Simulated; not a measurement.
# BN: one candidate structure

Where does BN go from the start given, NaTl (B32) type (Fd-3m, No. 227)?

Method: DFT r2SCAN, scalar-relativistic, plane waves, PAW.

4 further runs of the same task are left out: 4 set aside as unsound or not needed.

## Step 1: The structure to begin with

It takes space group Fd-3m (No. 227, cubic). The conventional cell has a = 5.340 Å, b = 5.340 Å, c = 5.340 Å, α = 90.00°, β = 90.00°, γ = 90.00°. B (site symmetry -43m) has 4 B at 2.31 Å and 4 N at 2.31 Å as nearest neighbours. N (site symmetry -43m) has 4 B at 2.31 Å and 4 N at 2.31 Å as nearest neighbours.

Structure file:

```cif
data_structure
_symmetry_space_group_name_H-M 'P 1'
_symmetry_Int_Tables_number 1
_cell_length_a 3.7761
_cell_length_b 3.7761
_cell_length_c 3.7761
_cell_angle_alpha 60.000
_cell_angle_beta 60.000
_cell_angle_gamma 60.000
_cell_volume 38.07
loop_
_atom_site_label
_atom_site_type_symbol
_atom_site_fract_x
_atom_site_fract_y
_atom_site_fract_z
_atom_site_occupancy
B1 B 0.50000 0.50000 0.50000 1
B2 B 0.75000 0.75000 0.75000 1
N1 N 0.00000 0.00000 0.00000 1
N2 N 0.25000 0.25000 0.25000 1
```

## Step 2: Quick check of gap, pressure and forces

input.yaml reads:

```yaml
crystal:
  lattice:
    - [0.0, 2.670131228, 2.670131228]
    - [2.670131228, 0.0, 2.670131228]
    - [2.670131228, 2.670131228, 0.0]
  atoms:
    - { symbol: B, position: [0.5, 0.5, 0.5] }
    - { symbol: B, position: [0.75, 0.75, 0.75] }
    - { symbol: "N", position: [0.0, 0.0, 0.0] }
    - { symbol: "N", position: [0.25, 0.25, 0.25] }
basis:
  ecutwfc: 500
kpoints:
  mp_grid: { grid: [6, 6, 6] }
hamiltonian:
  xc: r2scan
scf:
  occupations: { method: gaussian, width: 0.1 }
  lower_state_search: "off"
output:
  forces: true
  stress: true
  eigenvalues: true
```

Started as:

```sh
$ dft run input.yaml --threads 1 --pin off --max-ram 3072MiB --backend cpu --events-out ev --progress --plain --runs-dir out
```

Output (excerpt; [...] marks lines left out):

```text
Warning: RAYON_NUM_THREADS=1 ignored (pool sized by the plan → 1); use --threads N
[...]
Pseudopotentials: kind: paw
Pseudopotential: B, paw, valence charge 3, recommended cutoff 500 eV (meta_gga), B.paw
Pseudopotential: N, paw, valence charge 5, recommended cutoff 500 eV (meta_gga), N.paw
Functional definition: r2SCAN
[...]
Crystal: 4 atoms, lattice volume = 38.074 Å³
Basis set: ecut = 500 eV, 941 PW (Γ), exchange–correlation on 120×120×120 points (64 copies of the dense FFT grid, shifted against one another)
Bands: 12, of which v1, the nominal top of the filled ones, is band 8 counted from 1 (7 counted from 0)
Symmetry: 48 space group operations
Space group: Fd-3m (ITA 227), of the structure as read, at distance tolerance 3.4e-5 Å
k-points: 16 of 216
[...]
SCF iter   1: F=-1068.577968 eV  HF=-1068.656418 eV  |F-HF|=7.84e-2  |Δ(HF+E_count)|=         —  Δρ=1.45e-2  dr2=1.45e-1  dr2_τ=1.01e-2  ethr=1.77e-3  ⟨swp⟩=4.9  Hψ=1072  notcnv=0
[...]
SCF iter   7: F=-1068.667234 eV  HF=-1068.667234 eV  |F-HF|=1.66e-8  |Δ(HF+E_count)|=   5.40e-8  Δρ=7.61e-6  dr2=3.12e-8  dr2_τ=1.52e-9  ethr=6.25e-10  ⟨swp⟩=4.7  Hψ=752  notcnv=0
[...]
SCF converged after 7 iterations
Free energy (F): -1068.667234 eV
[...]
E sigma→0 (E₀):  -1068.659852 eV
Entropy (-TS):   -0.014763 eV (-3.691 meV/atom)
Fermi energy:    6.308457 eV
[...]
--- Forces (eV/Å), atoms counted from 1 ---
  atom   1  B     -0.00000000     0.00000000     0.00000000
  atom   2  B     -0.00000000     0.00000000    -0.00000000
  atom   3  N      0.00000000     0.00000000     0.00000000
  atom   4  N      0.00000000     0.00000000     0.00000000
[...]
--- Stress (GPa, compression-positive) ---
      -30.072371       0.000000       0.000000
        0.000000     -30.072371       0.000000
       -0.000000       0.000000     -30.072371
  P = ⅓ Tr σ = -30.0724 GPa (-300.724 kbar)
--- Band table (eV; the first three rows and the last of 16) ---
  k-point 0: bands = ["-11.4408", "-5.3561", "0.5267", "3.4953", "3.4953", "3.4953", "4.1989", "4.1989", "4.1989", "6.9772", "6.9772", "6.9772"]
[...]
```

Wall time 2 s (1 thread of Arm Neoverse V2, shared host); peak memory 0.37 GiB.

From the probe: pressure -30.1 GPa, largest force 0.00 eV/Å, gap on this mesh none (metal). Stress or forces are large, so a loose relaxation on a coarse mesh comes first.

## Step 3: Coarse relaxation

input.yaml: that of step 2 with these lines changed.

```diff
@@ -23 +23,6 @@
   eigenvalues: true
+relax:
+  adjacent_minimum: "off"
+  f_tol: 0.04
+  max_steps: 70
+  cell: { stress_tol: 0.4 }
```

Started as:

```sh
$ dft run input.yaml --threads 1 --pin off --max-ram 3072MiB --backend cpu --events-out ev --progress --plain --runs-dir out
```

Output:

```text
Warning: RAYON_NUM_THREADS=1 ignored (pool sized by the plan → 1); use --threads N
Engine: dft, aarch64-unknown-linux-gnu
[... 4 set-up lines as earlier in the session ...]
  parameter k0 = 0.174
  parameter k1 = 0.065
  parameter a1 = 4.9479
  exchange = r2scan_x(k0 = k0, k1 = k1, a1 = a1)
  correlation = r2scan_c
Crystal: 4 atoms, lattice volume = 38.074 Å³
Basis set: ecut = 500 eV, 941 PW (Γ), exchange–correlation on 120×120×120 points (64 copies of the dense FFT grid, shifted against one another)
Bands: 12, of which v1, the nominal top of the filled ones, is band 8 counted from 1 (7 counted from 0)
[... 2 set-up lines as earlier in the session ...]
k-points: 16 of 216
Non-local potential: B, projectors of the file, l = 0: 2, l = 1: 2, l = 2: 1
Non-local potential: N, projectors of the file, l = 0: 2, l = 1: 2, l = 2: 1
PAW form: soft (Blöchl's): semilocal exchange-correlation on the pseudo side does not see the compensation charge
PAW frozen core: B, regenerated for the run's functional (the file was generated under x = pbe(κ = 0.804, μ = 0.2195149727645171), c = pbe(β = 0.06672455060314922))
PAW frozen core: N, regenerated for the run's functional (the file was generated under x = pbe(κ = 0.804, μ = 0.2195149727645171), c = pbe(β = 0.06672455060314922))
PAW one-centre angular grid: B, 302 points (default); XC on 160 Gauss nodes
PAW one-centre angular grid: N, 302 points (default); XC on 160 Gauss nodes
Initial density: superposition of atomic densities (neutral atoms: chi_scale 0, normalization atom), corrected by the library's trained network
Initial wavefunctions: pseudopotential atomic-orbital guess
Functional: x = r2scan, c = r2scan; τ floored in thin density (d = 2e-4 eV/Å³)
SCF iter   1: F=-1068.577970 eV  HF=-1068.656418 eV  |F-HF|=7.84e-2  |Δ(HF+E_count)|=         —  Δρ=1.45e-2  dr2=1.45e-1  dr2_τ=1.01e-2  ethr=1.77e-3  ⟨swp⟩=4.9  Hψ=1072  notcnv=0
preconditioner: auto → none  [insulator: Δε(μ)=0.099 eV  Ē_g=8.364 eV  σ=0.100 eV  W_gap=0.51  n_scr=14 (ndim 8)  ℏωp=24.1 eV  f_vac=0.000  D(μ)=3.03/eV (n_scr^D=26)  ε∞_Penn≈9.3]
SCF iter   2: F=-1068.475930 eV  HF=-1068.710585 eV  |F-HF|=2.35e-1  |Δ(HF+E_count)|=   5.42e-2  Δρ=2.29e-2  dr2=2.78e-1  dr2_τ=2.80e-2  ethr=9.04e-4  ⟨swp⟩=2.6  Hψ=541  notcnv=0  defer=2
SCF iter   3: F=-1068.660151 eV  HF=-1068.668016 eV  |F-HF|=7.87e-3  |Δ(HF+E_count)|=   4.26e-2  Δρ=6.24e-3  dr2=1.12e-2  dr2_τ=2.92e-4  ethr=9.04e-4  ⟨swp⟩=2.4  Hψ=365  notcnv=0  defer=2
SCF iter   4: F=-1068.666313 eV  HF=-1068.667412 eV  |F-HF|=1.10e-3  |Δ(HF+E_count)|=   6.04e-4  Δρ=1.69e-3  dr2=1.38e-3  dr2_τ=9.77e-5  ethr=7.01e-5  ⟨swp⟩=2.0  Hψ=347  notcnv=0  defer=2
SCF iter   5: F=-1068.667225 eV  HF=-1068.667231 eV  |F-HF|=6.86e-6  |Δ(HF+E_count)|=   1.81e-4  Δρ=1.67e-4  dr2=1.19e-5  dr2_τ=7.17e-7  ethr=8.64e-6  ⟨swp⟩=2.2  Hψ=326  notcnv=0  defer=2
SCF iter   6: F=-1068.667233 eV  HF=-1068.667234 eV  |F-HF|=6.15e-7  |Δ(HF+E_count)|=   2.57e-6  Δρ=3.79e-5  dr2=8.27e-7  dr2_τ=4.93e-8  ethr=7.44e-8  ⟨swp⟩=2.5  Hψ=330  notcnv=0  defer=2
SCF iter   7: F=-1068.667234 eV  HF=-1068.667234 eV  |F-HF|=1.65e-8  |Δ(HF+E_count)|=   5.39e-8  Δρ=7.60e-6  dr2=3.11e-8  dr2_τ=1.52e-9  ethr=6.25e-10  ⟨swp⟩=4.7  Hψ=752  notcnv=0
SCF 1 converged in 7 iterations: F = -1068.667234 eV  dr2 = 3.11e-8
relax step   1: F+E_penalty+E_count = -1068.66723398 eV  Δ(F+E_penalty+E_count) = +0.000e0 eV  max|allowed force component| = 3.701e-17 eV/Å  Δτ_max = 0.0000 Å  P = -30.072 GPa  Ω = 38.074 Å³  (7 SCF iters, dr2 threshold 1.00e-7 eV, accepted)
Crystal: 4 atoms, lattice volume = 32.834 Å³
Basis set: ecut = 500 eV, 869 PW (Γ), exchange–correlation on 120×120×120 points (64 copies of the dense FFT grid, shifted against one another)
Initial density: handed on by an earlier stage of this run
Initial wavefunctions: those handed on with the density
iter 1 solved again at ethr=2.34e-4 eV; its pass at ethr=3.10e-3 eV (dr2=3.74e-2 eV) is discarded
SCF iter   1: F=-1069.491912 eV  HF=-1069.368566 eV  |F-HF|=1.23e-1  |Δ(HF+E_count)|=         —  Δρ=8.01e-3  dr2=3.72e-2  dr2_τ=8.35e-2  ethr=2.34e-4  ⟨swp⟩=1.0  Hψ=1515  notcnv=0
preconditioner: auto → none  [metal: Δε(μ)=0.090 eV  Ē_g=9.211 eV  σ=0.100 eV  W_gap=0.47  n_scr=8 (ndim 8)  ℏωp=25.9 eV  f_vac=0.000  D(μ)=3.68/eV (n_scr^D=58)]
SCF iter   2: F=-1069.445376 eV  HF=-1069.550356 eV  |F-HF|=1.05e-1  |Δ(HF+E_count)|=   1.82e-1  Δρ=1.77e-2  dr2=1.33e-1  dr2_τ=1.26e-2  ethr=2.32e-4  ⟨swp⟩=2.0  Hψ=448  notcnv=0  recentre
SCF iter   3: F=-1069.533972 eV  HF=-1069.532827 eV  |F-HF|=1.15e-3  |Δ(HF+E_count)|=   1.75e-2  Δρ=3.76e-3  dr2=3.75e-3  dr2_τ=6.34e-5  ethr=2.32e-4  ⟨swp⟩=2.4  Hψ=429  notcnv=0
SCF iter   4: F=-1069.534891 eV  HF=-1069.534880 eV  |F-HF|=1.08e-5  |Δ(HF+E_count)|=   2.05e-3  Δρ=1.82e-3  dr2=8.29e-4  dr2_τ=7.78e-5  ethr=2.34e-5  ⟨swp⟩=2.1  Hψ=430  notcnv=0
SCF iter   5: F=-1069.535021 eV  HF=-1069.534823 eV  |F-HF|=1.98e-4  |Δ(HF+E_count)|=   5.68e-5  Δρ=8.81e-4  dr2=1.71e-4  dr2_τ=1.48e-5  ethr=5.18e-6  ⟨swp⟩=2.0  Hψ=389  notcnv=0
SCF iter   6: F=-1069.535106 eV  HF=-1069.535094 eV  |F-HF|=1.21e-5  |Δ(HF+E_count)|=   2.71e-4  Δρ=1.70e-4  dr2=5.36e-6  dr2_τ=5.39e-7  ethr=1.07e-6  ⟨swp⟩=2.0  Hψ=325  notcnv=0
SCF iter   7: F=-1069.535109 eV  HF=-1069.535109 eV  |F-HF|=1.93e-7  |Δ(HF+E_count)|=   1.48e-5  Δρ=2.12e-5  dr2=8.67e-8  dr2_τ=5.54e-9  ethr=2.50e-9  ⟨swp⟩=3.2  Hψ=857  notcnv=0
SCF 2 converged in 7 iterations: F = -1069.535109 eV  dr2 = 8.67e-8
relax step   2: F+E_penalty+E_count = -1069.53510912 eV  Δ(F+E_penalty+E_count) = -8.679e-1 eV  max|allowed force component| = 1.261e-16 eV/Å  Δτ_max = 0.0000 Å  P = -22.067 GPa  Ω = 32.834 Å³  energy of the carried Pulay correction = +1.729e-3 eV  (7 SCF iters, dr2 threshold 4.00e-7 eV, accepted)
Crystal: 4 atoms, lattice volume = 28.043 Å³
Basis set: ecut = 500 eV, 725 PW (Γ), exchange–correlation on 120×120×120 points (64 copies of the dense FFT grid, shifted against one another)
iter 1 solved again at ethr=7.36e-5 eV; its pass at ethr=3.10e-3 eV (dr2=1.18e-2 eV) is discarded
SCF iter   1: F=-1069.890799 eV  HF=-1069.729370 eV  |F-HF|=1.61e-1  |Δ(HF+E_count)|=         —  Δρ=6.86e-3  dr2=1.17e-2  dr2_τ=1.27e-1  ethr=7.36e-5  ⟨swp⟩=1.0  Hψ=1511  notcnv=0
preconditioner: auto → none  [metal: Δε(μ)=0.066 eV  Ē_g=10.224 eV  σ=0.100 eV  W_gap=0.34  n_scr=8 (ndim 8)  ℏωp=28.0 eV  f_vac=0.000  D(μ)=2.35/eV (n_scr^D=26)]
SCF iter   2: F=-1069.907775 eV  HF=-1069.911079 eV  |F-HF|=3.30e-3  |Δ(HF+E_count)|=   1.82e-1  Δρ=7.29e-3  dr2=1.14e-2  dr2_τ=1.06e-3  ethr=7.28e-5  ⟨swp⟩=2.0  Hψ=448  notcnv=0
SCF iter   3: F=-1069.911438 eV  HF=-1069.912419 eV  |F-HF|=9.81e-4  |Δ(HF+E_count)|=   1.34e-3  Δρ=3.30e-3  dr2=3.47e-3  dr2_τ=3.91e-4  ethr=7.14e-5  ⟨swp⟩=2.6  Hψ=401  notcnv=0
SCF iter   4: F=-1069.912917 eV  HF=-1069.913196 eV  |F-HF|=2.79e-4  |Δ(HF+E_count)|=   7.77e-4  Δρ=1.09e-3  dr2=4.00e-4  dr2_τ=1.84e-5  ethr=2.17e-5  ⟨swp⟩=2.4  Hψ=390  notcnv=0
SCF iter   5: F=-1069.913157 eV  HF=-1069.913155 eV  |F-HF|=2.14e-6  |Δ(HF+E_count)|=   4.17e-5  Δρ=1.31e-4  dr2=1.95e-6  dr2_τ=2.30e-7  ethr=2.50e-6  ⟨swp⟩=2.2  Hψ=325  notcnv=0
SCF iter   6: F=-1069.913157 eV  HF=-1069.913157 eV  |F-HF|=2.15e-7  |Δ(HF+E_count)|=   2.05e-6  Δρ=3.67e-5  dr2=2.24e-7  dr2_τ=2.41e-8  ethr=2.50e-9  ⟨swp⟩=5.6  Hψ=934  notcnv=0
SCF iter   7: F=-1069.913157 eV  HF=-1069.913157 eV  |F-HF|=1.53e-8  |Δ(HF+E_count)|=   2.75e-7  Δρ=8.56e-6  dr2=1.37e-8  dr2_τ=1.04e-9  ethr=1.40e-9  ⟨swp⟩=2.0  Hψ=703  notcnv=0
SCF 3 converged in 7 iterations: F = -1069.913157 eV  dr2 = 1.37e-8
relax step   3: F+E_penalty+E_count = -1069.91315702 eV  Δ(F+E_penalty+E_count) = -3.780e-1 eV  max|allowed force component| = 2.070e-16 eV/Å  Δτ_max = 0.0000 Å  P = +0.599 GPa  Ω = 28.043 Å³  energy of the carried Pulay correction = +3.551e-3 eV  (7 SCF iters, dr2 threshold 4.00e-7 eV, accepted)
Crystal: 4 atoms, lattice volume = 28.126 Å³
iter 1 solved again at ethr=3.23e-8 eV; its pass at ethr=3.10e-3 eV (dr2=5.16e-6 eV) is discarded
SCF iter   1: F=-1069.913268 eV  HF=-1069.913159 eV  |F-HF|=1.09e-4  |Δ(HF+E_count)|=         —  Δρ=1.30e-4  dr2=5.21e-6  dr2_τ=5.29e-5  ethr=3.23e-8  ⟨swp⟩=2.1  Hψ=1308  notcnv=0
preconditioner: auto → none  [metal: Δε(μ)=0.058 eV  Ē_g=10.121 eV  σ=0.100 eV  W_gap=0.31  n_scr=8 (ndim 8)  ℏωp=28.0 eV  f_vac=0.000  D(μ)=2.36/eV (n_scr^D=26)]
SCF iter   2: F=-1069.913274 eV  HF=-1069.913277 eV  |F-HF|=3.34e-6  |Δ(HF+E_count)|=   1.18e-4  Δρ=1.79e-4  dr2=7.11e-6  dr2_τ=7.55e-7  ethr=3.23e-8  ⟨swp⟩=2.0  Hψ=326  notcnv=0
SCF iter   3: F=-1069.913277 eV  HF=-1069.913276 eV  |F-HF|=2.79e-7  |Δ(HF+E_count)|=   4.80e-7  Δρ=7.09e-5  dr2=1.12e-6  dr2_τ=7.61e-8  ethr=3.23e-8  ⟨swp⟩=2.6  Hψ=313  notcnv=0
SCF iter   4: F=-1069.913277 eV  HF=-1069.913277 eV  |F-HF|=2.26e-7  |Δ(HF+E_count)|=   5.97e-7  Δρ=3.36e-5  dr2=3.20e-7  dr2_τ=2.40e-8  ethr=2.50e-9  ⟨swp⟩=2.6  Hψ=724  notcnv=0
SCF 4 converged in 4 iterations: F = -1069.913277 eV  dr2 = 3.20e-7
relax step   4: F+E_penalty+E_count = -1069.91327684 eV  Δ(F+E_penalty+E_count) = -1.198e-4 eV  max|allowed force component| = 2.244e-16 eV/Å  Δτ_max = 0.0000 Å  P = -0.003 GPa  Ω = 28.126 Å³  energy of the carried Pulay correction = +3.517e-3 eV  (4 SCF iters, dr2 threshold 4.00e-7 eV, accepted)
Basis set: ecut = 500 eV, 725 PW (Γ), exchange–correlation on 100×100×100 points (64 copies of the dense FFT grid, shifted against one another)
Initial wavefunctions: pseudopotential atomic-orbital guess (no wavefunctions were taken with the density)
iter 1 solved again at ethr=9.94e-8 eV; its pass at ethr=3.10e-3 eV (dr2=1.59e-5 eV) is discarded
SCF iter   1: F=-1069.908665 eV  HF=-1069.908598 eV  |F-HF|=6.68e-5  |Δ(HF+E_count)|=         —  Δρ=7.46e-4  dr2=1.37e-5  dr2_τ=7.11e-5  ethr=9.94e-8  ⟨swp⟩=3.0  Hψ=1699  notcnv=0
preconditioner: auto → none  [metal: Δε(μ)=0.058 eV  Ē_g=10.124 eV  σ=0.100 eV  W_gap=0.31  n_scr=8 (ndim 8)  ℏωp=28.0 eV  f_vac=0.000  D(μ)=2.36/eV (n_scr^D=26)]
SCF iter   2: F=-1069.908666 eV  HF=-1069.908654 eV  |F-HF|=1.26e-5  |Δ(HF+E_count)|=   5.59e-5  Δρ=3.73e-4  dr2=3.47e-6  dr2_τ=4.48e-6  ethr=8.53e-8  ⟨swp⟩=2.1  Hψ=385  notcnv=0
SCF iter   3: F=-1069.908664 eV  HF=-1069.908666 eV  |F-HF|=2.28e-6  |Δ(HF+E_count)|=   1.27e-5  Δρ=9.13e-5  dr2=2.90e-6  dr2_τ=2.55e-7  ethr=2.17e-8  ⟨swp⟩=2.0  Hψ=388  notcnv=0
SCF iter   4: F=-1069.908664 eV  HF=-1069.908664 eV  |F-HF|=2.86e-8  |Δ(HF+E_count)|=   2.56e-6  Δρ=1.62e-5  dr2=2.51e-8  dr2_τ=1.28e-8  ethr=1.81e-8  ⟨swp⟩=2.1  Hψ=324  notcnv=0
SCF iter   5: F=-1069.908665 eV  HF=-1069.908665 eV  |F-HF|=4.35e-9  |Δ(HF+E_count)|=   7.18e-7  Δρ=4.37e-6  dr2=9.38e-10  dr2_τ=6.35e-10  ethr=1.60e-11  ⟨swp⟩=2.9  Hψ=759  notcnv=0
SCF iter   6: F=-1069.908665 eV  HF=-1069.908665 eV  |F-HF|=1.14e-11  |Δ(HF+E_count)|=   4.92e-9  Δρ=2.83e-7  dr2=8.52e-12  dr2_τ=2.27e-12  ethr=5.87e-12  ⟨swp⟩=2.4  Hψ=700  notcnv=0
SCF 5 converged in 6 iterations: F = -1069.908665 eV  dr2 = 8.52e-12
relax step   5: F+E_penalty+E_count = -1069.90866465 eV  Δ(F+E_penalty+E_count) = +4.612e-3 eV  max|allowed force component| = 2.371e-16 eV/Å  Δτ_max = 0.0000 Å  P = +0.026 GPa  Ω = 28.126 Å³  stress off target by 2.58e-2 GPa  SCF on the basis re-selected at this cell (its energy is not comparable with the rows above)  (6 SCF iters)
basis re-selected at this cell: Δ(F+E_penalty+E_count) = +4.612e-3 eV, ΔP = +0.029 GPa vs the last step (what re-selecting the basis moved, of the pressure what is left beyond the Pulay correction that the steps carried, after the strain that the cell walked since its last selection, with what the two solves' SCF thresholds leave and, on support functions, any second-order correction that the steps lacked; it is no measure of the basis error at this ecutwfc). The dense FFT grid was sized anew with the basis: this SCF ran on 25×25×25 points, the steps before it on 30×30×30, so part of this shift can come from that change (see relax.cell in the input reference). This SCF's stress stands 2.58e-2 GPa from its target on what of the cell is left free (relax.cell.stress_tol is 4.00e-1 GPa) and its largest allowed force component is 2.37e-16 eV/Å (relax.f_tol is 4.00e-2 eV/Å): within both
SCF converged after 6 iterations
Free energy (F): -1069.908665 eV
Harris-Foulkes:  -1069.908665 eV  (|F-HF|=1.14e-11)
Internal energy: -1069.896850 eV  (E = F + TS)
E sigma→0 (E₀):  -1069.902757 eV
Entropy (-TS):   -0.011814 eV (-2.954 meV/atom)
Fermi energy:    10.581318 eV
--- Per-component energies (eV) ---
  E_band       = 41.748849
  E_kinetic    = 329.137333
  E_local      = -291.576416  (includes V_loc(G=0)·N_el)
  E_nonlocal   = 119.557670
  E_hartree    = 76.190543
  E_xc         = -174.349310
  E_vxc        = -242.917419  (∫ρ·V_xc dr)
  E_paw        = -413.176968  (= ΣΔE_a)
  E_vpaw       = -39.096312  (= ΣTr[D̂ρ^β])
  E_aug_tail   = 0.000024  (compensation charges beyond the density's cutoff)
  E_vtau       = 14.262879  (kinetic-family band-sum trace: ∫τ·v_τ [+ j·A + Jᵃ·Aᵃ] dr)
  E_ewald      = -715.583712
  E_core_change = -0.096013  (= ΣΔE_core)
  E_smearing   = -0.011814  (= −TS)
  E_closure    = 0.000000  (closes the sum)
  Σ components = -1069.908665   (vs F -1069.908665, Δ=0.00e0)
--- Forces (eV/Å), atoms counted from 1 ---
  atom   1  B     -0.00000000    -0.00000000    -0.00000000
  atom   2  B      0.00000000     0.00000000     0.00000000
  atom   3  N     -0.00000000    -0.00000000    -0.00000000
  atom   4  N      0.00000000     0.00000000     0.00000000
  max |Σ_I F_I| component: 6.94e-17 eV/Å
--- Stress (GPa, compression-positive) ---
        0.025831      -0.000000      -0.000000
       -0.000000       0.025831      -0.000000
       -0.000000       0.000000       0.025831
  P = ⅓ Tr σ = 0.0258 GPa (0.258 kbar)
--- Band table (eV; the first three rows and the last of 16) ---
  k-point 0: bands = ["-10.4946", "-0.4380", "5.7245", "6.4263", "6.4263", "6.4263", "7.2325", "7.2325", "7.2325", "10.8320", "10.8320", "10.8320"]
  k-point 1: bands = ["-10.0895", "-1.2422", "3.2511", "5.5703", "5.5703", "6.8013", "7.8933", "7.8933", "9.1252", "11.0029", "11.0029", "12.0275"]
  k-point 2: bands = ["-8.9621", "-3.3565", "1.4517", "4.9489", "4.9489", "7.4188", "7.4188", "8.1200", "9.6513", "12.5688", "12.5688", "13.6793"]
  k-point 15: bands = ["-5.9242", "-5.9242", "0.0364", "0.0364", "5.4388", "5.4388", "10.0278", "10.0278", "12.9552", "12.9552", "14.0536", "14.0536"]
--- Relaxed structure (4 steps of the walk, 4 accepted, 1 SCFs on fresh bases) ---
  F+E_penalty+E_count = -1069.90866465 eV   max|allowed force component| = 2.371e-16 eV/Å   (the final SCF, on the basis selected at the relaxed cell)
  cell:  # Å, volume = 28.1262 Å³
    - [4.4584505667175046e-35, 2.41375827863067, 2.41375827863067]
    - [2.41375827863067, 1.398042701146389e-33, 2.41375827863067]
    - [2.41375827863067, 2.41375827863067, -1.1496433149220677e-33]
  atoms:
    - { symbol: B, position: [0.5, 0.5, 0.5] }
    - { symbol: B, position: [0.7500000000000001, 0.7500000000000001, 0.7500000000000003] }
    - { symbol: N, position: [-1.2509814919465872e-33, 1.8114813075574903e-33, 1.4200330449123417e-34] }
    - { symbol: N, position: [0.25, 0.25, 0.25] }
```

Wall time 9.1 s (1 thread of Arm Neoverse V2, shared host); peak memory 0.39 GiB.

Step by step:

| step | E - E(step 1) (eV/cell) | largest force component (eV/Å) | pressure (GPa) | volume (Å³) |
| --- | --- | --- | --- | --- |
| 1 | 0.0000 | 0.0000 | -30.07 | 38.07 |
| 2 | -0.8679 | 0.0000 | -22.07 | 32.83 |
| 3 | -1.2459 | 0.0000 | 0.60 | 28.04 |
| 4 | -1.2460 | 0.0000 | 0.00 | 28.13 |
| 5 | -1.2414 | 0.0000 | 0.03 | 28.13 |

Step 1 is the start. Step 5 repeats the geometry before it on a plane-wave basis chosen anew for that cell, so its energy need not be comparable with the rows above.

Lengths and angles in the start's conventional setting:

|  | before | after | change |
| --- | --- | --- | --- |
| a (Å) | 5.340 | 4.828 | -9.6 % |
| b (Å) | 5.340 | 4.828 | -9.6 % |
| c (Å) | 5.340 | 4.828 | -9.6 % |
| volume (Å³/atom) | 9.52 | 7.03 | -26.1 % |
| shortest distance (Å) | 2.312 | 2.090 | -9.6 % |
| space group (0.01 Å) | Fd-3m | Fd-3m | same |

Forces and stress were held to the start's 48 operations: a distortion of lower symmetry was not tested.

[end of part 1 of 2]
